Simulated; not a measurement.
# 3 C2H6 + 4 NH3 in a periodic box: molecular dynamics, part 2 of 2

Aim: see how the packed molecules move, order and perhaps react. The start is relaxed first. Runs: 20 steps of 0.5 fs under a Langevin thermostat at 400 K; 30 steps of 0.5 fs under a Nosé-Hoover thermostat at 400 K. The molecules were packed at random to 0.468 g/cm³.

DFT r2SCAN, plane waves, PAW, scalar-relativistic, no spin polarisation. Earlier steps stand in the parts before.

## Step 7: Positions and forces

Extended XYZ, with forces in eV/Å:

```xyz
40
Lattice="8.250 0.000 0.000 0.000 8.250 0.000 0.000 0.000 8.250" Properties=species:S:1:pos:R:3:forces:R:3 pbc="T T T" time_fs=5.0 T=246 dE=0.8177
C     0.605    0.867    6.051    1.236    0.475   -0.650
C     2.010    1.109    6.740   -0.945   -0.599    0.074
H     0.108    1.849    5.889    0.452   -0.587   -0.087
H     0.748    0.378    5.048   -0.327    0.366    0.951
H    -0.072    0.287    6.668    0.171   -0.326    0.086
H     2.566    0.206    7.078   -0.765    0.264   -0.121
H     2.715    1.612    6.095   -0.054    0.363   -0.340
H     1.828    1.756    7.598    0.305   -0.031    0.103
C     4.827    2.695    3.341    1.071   -1.411   -0.093
C     3.867    1.546    3.336   -0.270   -0.325    0.411
H     4.381    3.575    2.971   -0.295    1.099   -0.287
H     5.305    2.816    4.276   -0.265    0.586    1.614
H     5.718    2.440    2.807    0.357   -0.059   -1.287
H     4.253    0.594    3.717    0.117    0.413    0.449
H     3.001    1.870    3.912   -0.310   -0.520   -0.060
H     3.576    1.276    2.341   -0.489    0.254   -0.707
C     4.146    3.755    8.353    1.349   -1.529    0.125
C     3.672    4.596    7.210    0.701    0.201   -2.147
H     5.115    4.103    8.767   -0.333   -0.020   -0.436
H     3.514    3.793    9.218   -0.734   -0.007    0.242
H     4.319    2.657    8.094   -0.352    1.313    0.147
H     2.715    4.288    6.724    0.705    0.021    0.521
H     3.580    5.628    7.491   -0.357    0.499    0.492
H     4.459    4.671    6.379   -0.995   -0.518    0.922
N     8.108    3.664    4.152   -0.341   -0.702   -0.584
H     8.225    4.649    4.019    0.310    0.613   -0.057
H     8.879    3.197    3.663   -0.265    0.269    0.262
H     7.290    3.443    3.572    0.395   -0.054    0.362
N     3.467    6.459    2.103    1.669   -0.101    0.151
H     3.780    7.385    1.804   -0.052   -0.378   -0.019
H     2.682    6.654    2.706    0.069   -0.232    0.463
H     4.291    6.071    2.643   -1.670    0.664   -0.573
N    -0.230    1.532    1.337    0.327   -0.633   -1.780
H     0.167    2.439    1.089   -0.364    0.280    0.188
H     0.498    0.943    0.882   -0.513    0.023    0.771
H    -0.985    1.398    0.626    0.490    0.344    0.896
N     7.142    6.181    7.517    1.424   -0.302   -1.382
H     6.516    6.886    7.141   -0.141   -0.272    0.044
H     7.815    5.969    6.723   -1.007    0.439    1.320
H     6.634    5.312    7.623   -0.300    0.120    0.012
40
Lattice="8.250 0.000 0.000 0.000 8.250 0.000 0.000 0.000 8.250" Properties=species:S:1:pos:R:3:forces:R:3 pbc="T T T" time_fs=10.0 T=229 dE=1.1695
C     0.610    0.834    6.031    2.286    0.575    1.023
C     2.044    1.105    6.732   -1.504    0.055   -0.154
H     0.154    1.796    5.943   -0.241    0.653   -0.403
H     0.747    0.420    5.055   -0.086   -0.381   -0.590
H    -0.070    0.255    6.621    0.002   -0.697    0.433
H     2.606    0.256    7.128   -0.502   -0.307   -0.052
H     2.742    1.598    6.053   -0.316    0.177   -0.047
H     1.826    1.789    7.566    0.420   -0.130   -0.185
C     4.846    2.684    3.349    1.865   -0.030    0.739
C     3.853    1.552    3.322   -0.526    1.203   -0.239
H     4.354    3.615    2.968    0.902   -0.667    0.469
H     5.343    2.791    4.356   -1.215    0.431   -0.462
H     5.782    2.408    2.818   -0.772    0.363   -0.633
H     4.173    0.626    3.712    0.595   -0.837    1.159
H     2.977    1.947    3.866   -0.113   -0.825   -0.552
H     3.679    1.273    2.293   -0.811    0.396   -0.433
C     4.150    3.737    8.325   -0.213    0.755    1.678
C     3.668    4.593    7.187   -0.399    2.072    1.123
H     5.121    4.073    8.693    0.165    0.317   -0.146
H     3.535    3.824    9.260    0.128   -0.248   -1.090
H     4.333    2.714    8.092   -0.309   -0.948   -0.387
H     2.733    4.335    6.706   -0.169   -0.319    0.087
H     3.600    5.684    7.500   -0.369   -1.252    0.121
H     4.420    4.694    6.467    1.140   -0.426   -1.544
N     8.116    3.662    4.155   -0.249    0.647   -0.327
H     8.269    4.671    4.054    0.072   -0.397    0.074
H     8.830    3.221    3.596    0.453   -0.113    0.044
H     7.297    3.490    3.579   -0.178   -0.013    0.216
N     3.456    6.448    2.118   -1.018    0.448   -0.847
H     3.695    7.365    1.777   -0.182    0.256   -0.247
H     2.680    6.580    2.759    0.385   -0.130    0.112
H     4.276    6.164    2.581    0.828   -0.617    1.026
N    -0.218    1.560    1.367    1.838    0.081    0.854
H     0.117    2.476    1.141   -0.086    1.182    0.279
H     0.535    1.071    0.905    0.407   -0.903    0.308
H    -0.907    1.434    0.698   -2.196   -0.354   -1.405
N     7.138    6.210    7.510   -2.106   -0.030    1.974
H     6.456    6.867    7.135    0.059   -0.167    0.122
H     7.694    5.961    6.767    1.763   -0.557   -2.093
H     6.609    5.345    7.712    0.254    0.740   -0.005
```

Reading of run 1. Against a set 400 K the second half averages 243 K with a spread of 11 K (in equilibrium 40 atoms would scatter by about 52 K, over a far longer run); 24 meV/atom has gone into potential energy, and a thermostat that acts over some 50 fs has not made it up in 10 fs. Over the second half H atoms stand 0.1 Å (root mean square) from where they began, and the farthest move is 0.3 Å.

## Step 8: Run 2

30 steps of 0.5 fs under a Nosé-Hoover thermostat at 400 K, starting from the last frame of an earlier run, with new velocities. H is given a mass of 2.014 u.

Contents of input.yaml:

```yaml
accuracy: low
crystal:
  lattice:
    - [8.250413, 0.0, 0.0]
    - [0.0, 8.250413, 0.0]
    - [0.0, 0.0, 8.250413]
  atoms:
    - { symbol: C, position: [0.0739481, 0.1010503, 0.73095604] }
    - { symbol: C, position: [0.2477704, 0.13389097, 0.81602133] }
    - { symbol: H, position: [0.01865366, 0.2177116, 0.720279] }
    - { symbol: H, position: [0.09053227, 0.05088024, 0.61266489] }
    - { symbol: H, position: [-0.00845982, 0.03088376, 0.80253773] }
    - { symbol: H, position: [0.31589229, 0.03106248, 0.86398489] }
    - { symbol: H, position: [0.33230207, 0.1937046, 0.73370529] }
    - { symbol: H, position: [0.22137243, 0.21678332, 0.91702194] }
    - { symbol: C, position: [0.58734758, 0.325379, 0.40595141] }
    - { symbol: C, position: [0.46696253, 0.18811615, 0.40263154] }
    - { symbol: H, position: [0.52771831, 0.43810376, 0.35971141] }
    - { symbol: H, position: [0.64757189, 0.33828982, 0.52791612] }
    - { symbol: H, position: [0.70079317, 0.2918322, 0.34158931] }
    - { symbol: H, position: [0.50584585, 0.0759194, 0.44994115] }
    - { symbol: H, position: [0.36087601, 0.23597587, 0.46856819] }
    - { symbol: H, position: [0.44587228, 0.15428915, 0.2779019] }
    - { symbol: C, position: [0.50299075, 0.45295337, 1.00903617] }
    - { symbol: C, position: [0.44459589, 0.55671477, 0.87106429] }
    - { symbol: H, position: [0.62066449, 0.49366644, 1.05360949] }
    - { symbol: H, position: [0.42850655, 0.46343033, 1.12235543] }
    - { symbol: H, position: [0.52520918, 0.3289609, 0.98078056] }
    - { symbol: H, position: [0.33128842, 0.52544144, 0.8128579] }
    - { symbol: H, position: [0.4363653, 0.68889242, 0.90900973] }
    - { symbol: H, position: [0.53572893, 0.56895291, 0.78388829] }
    - { symbol: "N", position: [0.98365055, 0.44390444, 0.50366709] }
    - { symbol: H, position: [1.00224191, 0.56621216, 0.49136922] }
    - { symbol: H, position: [1.07021478, 0.39035381, 0.43584456] }
    - { symbol: H, position: [0.88442071, 0.4230663, 0.43380787] }
    - { symbol: "N", position: [0.41888866, 0.78151156, 0.25665252] }
    - { symbol: H, position: [0.44785463, 0.89268139, 0.21543161] }
    - { symbol: H, position: [0.32478591, 0.79750651, 0.33439721] }
    - { symbol: H, position: [0.51829123, 0.74710225, 0.31285991] }
    - { symbol: "N", position: [-0.02643183, 0.18901565, 0.16574167] }
    - { symbol: H, position: [0.0141514, 0.30009861, 0.13835707] }
    - { symbol: H, position: [0.06486885, 0.1298114, 0.10965178] }
    - { symbol: H, position: [-0.10994219, 0.17380987, 0.08464274] }
    - { symbol: "N", position: [0.86514505, 0.75266445, 0.91025356] }
    - { symbol: H, position: [0.78253564, 0.83230636, 0.86478371] }
    - { symbol: H, position: [0.93261692, 0.72249505, 0.82017121] }
    - { symbol: H, position: [0.80109548, 0.64787575, 0.93473534] }
basis:
  ecutwfc: 500.0
kpoints:
  mp_grid: { grid: [1, 1, 1] }
hamiltonian:
  xc: r2scan
scf:
  occupations: { method: fermi_dirac, width: 0.02 }
  lower_state_search: "off"
md:
  timestep: 0.5
  n_steps: 30
  ensemble: nvt_nose_hoover
  temperature: 400.0
  initial_velocities: maxwell_boltzmann
  seed: 19052
  nose_hoover: { tau: 200.0, chain_length: 5 }
  masses: [{ species: H, mass: 2.014 }]
```

Run with:

```bash
> dft run input.yaml --threads 1 --pin off --max-ram 3072MiB --backend cpu --events-out ev --progress --plain --runs-dir out
```

Output, shortened:

```text
Warning: md: disabling space-group detection — thermal motion breaks the input geometry's symmetry, so no spatial operation reduces the k-mesh or symmetrises the density; time reversal is kept, so that k and −k are solved as one point where they differ and the mesh holds both, and exact [...]
settings of this run that can trade accuracy for cost: accuracy: low. Do not mix this run's numbers with those of runs without the same settings; the input reference describes each key
Warning: RAYON_NUM_THREADS=1 ignored (pool sized by the plan → 1); use --threads N
[...]
Pseudopotentials: kind: paw
Pseudopotential: C, paw, valence charge 4, recommended cutoff 500 eV (meta_gga), C.paw
Pseudopotential: H, paw, valence charge 1, recommended cutoff 500 eV (meta_gga), H.paw
Pseudopotential: N, paw, valence charge 5, recommended cutoff 500 eV (meta_gga), N.paw
Functional definition: r2SCAN
[...]
Crystal: 40 atoms, lattice volume = 561.600 Å³
Basis set: ecut = 500 eV, 14243 PW (Γ), exchange–correlation on 192×192×192 points (27 copies of the dense FFT grid, shifted against one another)
Bands: 77, of which v1, the nominal top of the filled ones, is band 37 counted from 1 (36 counted from 0)
Symmetry: 1 space group operations
k-points: 1
[...]
SCF iter   1: F=-3535.698684 eV  HF=-3536.699865 eV  |F-HF|=1.00e0  |Δ(HF+E_count)|=         —  Δρ=3.80e-3  dr2=1.35e-1  dr2_τ=2.44e0  ethr=1.77e-3  ⟨swp⟩=7.0  Hψ=420  notcnv=0  defer=19
[...]
md step     0: t =     0.00 fs  T =   400.0 K  F+E_penalty+E_count = -3535.76584080 eV  E_kin = 2.016456 eV  conserved = -3533.74938481 eV  (9 SCF iters)
[...]
md step     6: t =     3.00 fs  T =   344.4 K  F+E_penalty+E_count = -3535.48112807 eV  E_kin = 1.736197 eV  conserved = -3533.74494011 eV  (3 SCF iters)
[...]
md step     7: t =     3.50 fs  T =   341.2 K  F+E_penalty+E_count = -3535.46535394 eV  E_kin = 1.720148 eV  conserved = -3533.74522223 eV  (3 SCF iters)
[...]
```

## Step 9: The log goes on: dynamics from the last frame of the run before

Output, continued, shortened:

```text
md step     8: t =     4.00 fs  T =   343.8 K  F+E_penalty+E_count = -3535.47924363 eV  E_kin = 1.733239 eV  conserved = -3533.74603263 eV  (3 SCF iters)
[...]
md step    13: t =     6.50 fs  T =   369.1 K  F+E_penalty+E_count = -3535.60718623 eV  E_kin = 1.860591 eV  conserved = -3533.74672209 eV  (3 SCF iters)
[...]
md step    18: t =     9.00 fs  T =   385.9 K  F+E_penalty+E_count = -3535.69244535 eV  E_kin = 1.945611 eV  conserved = -3533.74711304 eV  (3 SCF iters)
[...]
md step    23: t =    11.50 fs  T =   385.2 K  F+E_penalty+E_count = -3535.68815091 eV  E_kin = 1.941982 eV  conserved = -3533.74662733 eV  (3 SCF iters)
[...]
md step    28: t =    14.00 fs  T =   392.6 K  F+E_penalty+E_count = -3535.72718908 eV  E_kin = 1.979350 eV  conserved = -3533.74849768 eV  (3 SCF iters)
[...]
Free energy (F): -3535.680057 eV
[...]
E sigma→0 (E₀):  -3535.680057 eV
Fermi energy:    -1.332213 eV
[...]
--- Forces (eV/Å), atoms counted from 1 ---
  atom   1  C     -0.78267322    -0.66640635    -0.32106865
  atom   2  C      1.13211466     0.70166058     1.32267208
  atom   3  H     -0.58633413     0.65222966     0.11719450
  atom   4  H      0.33643880    -0.40602197    -0.79789939
  atom   5  H     -0.63847082    -0.09505152     0.42323369
  atom   6  H      0.15365147     0.11851765    -0.25118988
  atom   7  H      0.49581521    -0.12549144    -0.16730897
  atom   8  H     -0.07691708    -0.29360832    -0.21278620
[...]
--- MD trajectory: 30 steps, t = 0.0 → 15.0 fs ---
  final state: T = 383.4 K   F+E_penalty+E_count = -3535.68005731 eV   E_kin = 1.932781 eV
  conserved energy: peak-to-peak 4.984e-3 eV (1.246e-4 eV/atom) over 15.0 fs
settings of this run that can trade accuracy for cost: accuracy: low. Do not mix this run's numbers with those of runs without the same settings; the input reference describes each key
```

Wall time 9 min (1 thread of Arm Neoverse V1, shared host); peak memory 0.97 GiB.

## Step 10: The trajectory

The trajectory, every 2 steps (energies from step 0); msd is the mean square displacement from the start, the centre of mass held:

| time (fs) | T (K) | potential energy change (meV/atom) | conserved energy change (meV/atom) | msd H (Å²) | msd C (Å²) | msd N (Å²) |
| --- | --- | --- | --- | --- | --- | --- |
| 0.0 | 400 | 0.0 | 0.00 | 0.000 | 0.000 | 0.000 |
| 1.0 | 397 | 0.3 | 0.00 | 0.000 | 0.000 | 0.000 |
| 2.0 | 369 | 4.0 | 0.06 | 0.002 | 0.000 | 0.000 |
| 3.0 | 344 | 7.1 | 0.11 | 0.003 | 0.001 | 0.001 |
| 4.0 | 344 | 7.2 | 0.08 | 0.006 | 0.002 | 0.001 |
| 5.0 | 356 | 5.6 | 0.05 | 0.008 | 0.002 | 0.002 |
| 6.0 | 366 | 4.4 | 0.06 | 0.011 | 0.003 | 0.002 |
| 7.0 | 372 | 3.6 | 0.07 | 0.014 | 0.005 | 0.002 |
| 8.0 | 379 | 2.7 | 0.07 | 0.017 | 0.006 | 0.003 |
| 9.0 | 386 | 1.8 | 0.06 | 0.020 | 0.007 | 0.004 |
| 10.0 | 388 | 1.5 | 0.05 | 0.024 | 0.009 | 0.004 |
| 11.0 | 386 | 1.8 | 0.06 | 0.027 | 0.010 | 0.005 |
| 12.0 | 385 | 1.9 | 0.07 | 0.031 | 0.011 | 0.007 |
| 13.0 | 390 | 1.3 | 0.05 | 0.035 | 0.013 | 0.008 |
| 14.0 | 393 | 1.0 | 0.02 | 0.039 | 0.014 | 0.009 |
| 15.0 | 383 | 2.1 | 0.03 | 0.044 | 0.016 | 0.011 |

time (fs), T (K) and a bar:
```
      0.0        400 #############################
      0.5        403 ##############################
      1.5        385 #####################
      2.0        369 ##############
      2.5        354 ######
      3.5        341 
      4.0        344 #
      4.5        350 ####
      5.0        356 #######
      6.0        366 ############
      6.5        369 ##############
      7.0        372 ###############
      8.0        379 ##################
      8.5        383 ####################
      9.0        386 ######################
     10.0        388 #######################
     10.5        388 #######################
     11.0        386 ######################
     11.5        385 #####################
     12.5        387 ######################
     13.0        390 ########################
     13.5        392 #########################
     14.5        390 ########################
     15.0        383 #####################
```

Pair distribution over the second half of the run:

| r (Å) | g H–H | g C–H | g H–N |
| --- | --- | --- | --- |
| 0.68 | 0.00 | 0.00 | 0.00 |
| 0.84 | 0.00 | 0.00 | 0.60 |
| 1.00 | 0.00 | 9.85 | 23.68 |
| 1.16 | 0.00 | 13.51 | 2.87 |
| 1.32 | 0.00 | 0.00 | 0.00 |
| 1.48 | 0.88 | 0.00 | 0.00 |
| 1.64 | 3.13 | 0.00 | 0.00 |
| 1.80 | 2.48 | 0.00 | 0.00 |
| 1.96 | 0.40 | 0.09 | 0.00 |
| 2.12 | 0.23 | 3.87 | 0.00 |
| 2.28 | 0.51 | 1.96 | 0.00 |
| 2.44 | 1.23 | 0.09 | 0.39 |
| 2.60 | 1.31 | 0.15 | 0.04 |
| 2.76 | 1.09 | 0.23 | 0.71 |
| 2.92 | 0.92 | 0.68 | 1.24 |
| 3.08 | 1.13 | 0.76 | 1.36 |
| 3.24 | 0.69 | 1.13 | 0.83 |
| 3.40 | 0.75 | 0.73 | 0.35 |
| 3.56 | 0.89 | 1.09 | 0.27 |
| 3.72 | 1.13 | 0.81 | 0.44 |
| 3.88 | 0.88 | 1.02 | 0.77 |
| 4.04 | 0.88 | 1.36 | 1.85 |

First peaks of g(r) (not always the tallest), and, where a minimum follows, the mean number of second-named atoms round a first-named one up to the next minimum:

| pair | peak (Å) | height | minimum (Å) | neighbours |
| --- | --- | --- | --- | --- |
| H–H | 1.72 | 3.3 | 2.04 | 2.1 |
| C–H | 1.08 | 20.4 | 1.32 | 3.0 |
| H–N | 1.00 | 23.7 | 1.24 | 0.4 |

## Step 11: Positions and forces

Extended XYZ, with forces in eV/Å:

```xyz
40
Lattice="8.250 0.000 0.000 0.000 8.250 0.000 0.000 0.000 8.250" Properties=species:S:1:pos:R:3:forces:R:3 pbc="T T T" time_fs=7.5 T=375 dE=0.1273
C     0.671    0.850    6.019    0.145   -0.619   -0.984
C     2.041    1.077    6.670    0.026    0.278    0.801
H     0.183    1.841    5.853    0.313   -0.900    0.033
H     0.823    0.354    5.025   -0.341    0.485    0.591
H    -0.015    0.176    6.579    0.621    0.545   -0.062
H     2.607    0.261    7.140   -0.460   -0.543   -0.730
H     2.752    1.623    6.029   -0.441   -0.102    0.213
H     1.840    1.670    7.551    0.200    0.770    0.204
C     4.911    2.644    3.327   -0.412    0.359    0.371
C     3.844    1.550    3.287    1.256   -1.135    0.085
H     4.415    3.528    3.006   -0.321    0.999   -0.519
H     5.193    2.891    4.334    0.182   -0.216    0.750
H     5.842    2.601    2.769   -0.233   -0.900   -0.366
H     4.187    0.608    3.811   -0.315    0.811   -0.829
H     2.986    1.884    3.852   -0.354    0.158   -0.050
H     3.551    1.338    2.243    0.039   -0.054    0.546
C     4.125    3.815    8.391    1.347   -1.068   -0.616
C     3.692    4.646    7.203    0.773   -1.606   -1.683
H     5.064    4.160    8.847   -0.009    0.097   -0.320
H     3.452    3.861    9.213   -0.895   -0.208    0.409
H     4.327    2.751    8.063   -0.402    0.974    0.531
H     2.762    4.212    6.766    0.691    0.205    0.093
H     3.438    5.631    7.492    0.085    1.186    0.187
H     4.532    4.607    6.393   -1.606    0.359    1.274
N     8.100    3.631    4.200    0.483   -0.412   -1.028
H     8.267    4.605    4.010    0.694    0.594    0.253
H     8.834    3.117    3.668   -0.443    0.544    0.707
H     7.329    3.521    3.557   -0.602   -0.564    0.104
N     3.472    6.457    2.100    1.588    0.167   -0.184
H     3.639    7.417    1.760    0.656   -0.879    0.058
H     2.726    6.663    2.736   -0.186   -0.574    0.917
H     4.349    6.074    2.589   -2.052    1.232   -0.761
N    -0.259    1.562    1.353   -0.563    1.538   -2.725
H     0.009    2.548    1.129   -0.074   -0.447    0.869
H     0.609    1.119    1.013   -0.710   -0.311    0.095
H    -0.938    1.516    0.505    1.331   -0.747    1.781
N     7.107    6.173    7.564   -0.189    1.268   -2.088
H     6.428    6.902    7.144    1.379   -1.766    0.884
H     7.683    5.836    6.747   -0.787    0.605    1.102
H     6.554    5.366    7.803   -0.416   -0.125    0.087
40
Lattice="8.250 0.000 0.000 0.000 8.250 0.000 0.000 0.000 8.250" Properties=species:S:1:pos:R:3:forces:R:3 pbc="T T T" time_fs=15.0 T=383 dE=0.0858
C     0.747    0.844    5.980   -0.783   -0.666   -0.321
C     2.032    1.063    6.649    1.132    0.702    1.323
H     0.245    1.759    5.762   -0.586    0.652    0.117
H     0.842    0.351    5.036    0.336   -0.406   -0.798
H     0.141    0.174    6.561   -0.638   -0.095    0.423
H     2.501    0.135    6.989    0.154    0.118   -0.251
H     2.695    1.643    6.020    0.496   -0.126   -0.167
H     1.913    1.694    7.549   -0.077   -0.294   -0.213
C     4.956    2.634    3.327   -2.105    1.861   -0.076
C     3.870    1.528    3.256   -0.679    1.816    0.191
H     4.463    3.575    2.966    0.180   -0.621    0.049
H     5.074    2.925    4.399    0.937   -0.676   -0.790
H     5.824    2.590    2.642   -0.224   -0.788    0.947
H     4.174    0.667    3.784    0.427   -1.397   -0.026
H     2.952    1.834    3.801    0.609    0.309    0.117
H     3.426    1.383    2.276    0.684   -0.501   -0.408
C     4.131    3.873    8.455   -1.467    0.699   -0.266
C     3.722    4.671    7.196   -1.567    0.101    2.091
H     5.014    4.276    8.937    0.033   -0.155    0.235
H     3.256    3.852    9.157    1.020    0.224   -0.392
H     4.255    2.869    8.111    0.595   -0.853    0.114
H     2.880    4.117    6.817   -0.655    0.008   -0.363
H     3.340    5.687    7.483    0.788   -0.742   -0.616
H     4.443    4.586    6.439    1.236    0.605   -0.956
N     8.085    3.607    4.214   -1.060    1.466   -0.434
H     8.396    4.578    4.036   -0.469   -0.625    0.145
H     8.828    3.070    3.837    0.703   -0.858   -0.405
H     7.266    3.439    3.593    0.973    0.186    0.717
N     3.489    6.478    2.073   -3.108   -0.187   -0.082
H     3.734    7.368    1.720    0.236    1.016   -0.195
H     2.807    6.605    2.836    0.098    0.274   -0.832
H     4.230    6.138    2.571    2.773   -1.086    1.162
N    -0.300    1.610    1.277    1.401    0.078    1.706
H    -0.102    2.608    1.316    0.140   -0.408   -0.260
H     0.565    1.068    1.169   -0.473    0.576    0.095
H    -0.855    1.406    0.505   -1.073   -0.221   -1.548
N     7.077    6.145    7.594    2.233   -2.460    1.170
H     6.489    6.783    7.222   -2.260    2.789   -1.510
H     7.617    5.776    6.813   -0.120   -0.058    0.271
H     6.458    5.407    7.901    0.163   -0.258    0.036
```

On run 2: Against a set 400 K the second half averages 386 K with a spread of 4 K (in equilibrium 40 atoms would scatter by about 52 K, over a far longer run). The conserved energy strays from its start by at most 0.11 meV/atom, 0.2 % of the mean kinetic energy, so a step of 0.5 fs is short enough over this time. Over the second half H atoms stand 0.2 Å (root mean square) from where they began, and the farthest move is 0.3 Å.

## Step 12: Summary of results

The summary covers parts 1 to 2.

| quantity | value |
| --- | --- |
| relaxation of the start | 3 moves, 0.517 eV lower |
| run 1: length | 20 steps of 0.5 fs |
| run 1: temperature, first and last step | 390 and 229 K |
| run 1: temperature, second half | mean 243 K, from 229 to 261 K |
| run 1: potential energy, second half | +24 meV/atom from this run's first step |
| run 1: mean square displacement, second half | H 0.015, N 0.004, C 0.002 Å² |
| run 2: length | 30 steps of 0.5 fs |
| run 2: temperature, first and last step | 400 and 383 K |
| run 2: temperature, second half | mean 386 K, from 375 to 393 K |
| run 2: potential energy, second half | +2 meV/atom from this run's first step |
| run 2: largest change of the conserved energy | 0.11 meV/atom |
| run 2: mean square displacement, second half | H 0.029, C 0.010, N 0.006 Å² |

**Reading.** Mean temperatures of the second halves: 243 K, 386 K. In the last run: over the second half H atoms stand 0.2 Å (root mean square) from where they began, and the farthest move is 0.3 Å. A run of 15 fs with 40 atoms shows the motion but fixes no equilibrium value. The nuclei move classically, without zero-point motion, which matters most for hydrogen. Accuracy level and mesh were kept low to afford the steps.
